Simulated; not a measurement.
CH3B2F, SMILES FB1BC1, a ladder of methods at one geometry

Program: an electronic-structure code, Python API.

Run as a notebook:

```python
from pathlib import Path

import dft as az
from ase import Atoms
import numpy as np

atoms = Atoms(["F", "B", "B", "C", "H", "H", "H"], positions=[
    [-1.418, -1.9237, 0.5514],
    [-0.6367, -0.7573, 0.1829],
    [-0.3106, 0.6728, -0.7735],
    [0.7093, 0.1194, 0.3478],
    [-0.5307, 1.4542, -1.6171],
    [1.5656, -0.3526, -0.0201],
    [0.6822, 0.7192, 1.2828],
])
molecule = az.Crystal.molecule_from_ase(atoms)
```

```python
setup = molecule.calculation().basis(gaussian="def2-SVP")
```

```python
print("functional    E (Ha)        dipole (D)   HOMO (eV)  LUMO (eV)")
for name in ["pbe0", "blyp", "lda", "r2scan", "lc_wpbe"]:
    report = setup.functional(name).forces().orbitals().run(runs_dir="runs").report
    lines = Path(report["orbitals_path"]).read_text().splitlines()
    field_of = lambda key: [line.split("=")[1].strip() for line in lines if line.startswith(key)]
    orbitals = [(27.211386 * float(e), s, float(n)) for e, s, n in zip(field_of("Ene="), field_of("Spin="), field_of("Occup="))]
    homo = max(e for e, _, n in orbitals if n > 0.5)
    lumo = min(e for e, _, n in orbitals if n < 0.5)
    dipole = 4.803205 * np.linalg.norm(report["charge_distribution"]["dipole_moment_e_ang"])
    print(f"{name:10s} {report['free_energy_ev'] / 27.211386246:14.6f} {dipole:9.3f} {homo:11.3f} {lumo:10.3f}")
```

    functional    E (Ha)        dipole (D)   HOMO (eV)  LUMO (eV)
    pbe0          -189.016625     1.916      -6.278     -2.839
    blyp          -189.176514     1.767      -4.873     -3.585
    lda           -187.650917     1.864      -5.107     -4.057
    r2scan        -189.126664     1.885      -5.254     -3.525
    lc_wpbe       -189.107436     1.829      -8.998     -0.394

What to keep in mind:
- Total energies depend on the basis set; only differences at equal settings carry meaning.
- The geometry is a force-field or estimated start, not a minimum of this method, and the basis set is short of its limit. A lower total doesn't mark the better method: functionals have no common bound, and MP2 and coupled cluster aren't variational.
- Levels such as HOMO and LUMO are orbital energies: with these approximate functionals they aren't the ionisation energy and electron affinity, and their gap isn't the fundamental gap.
- Run time: 9 s on 1 thread of Arm Neoverse V2 (shared host), peak memory 0.21 GiB.
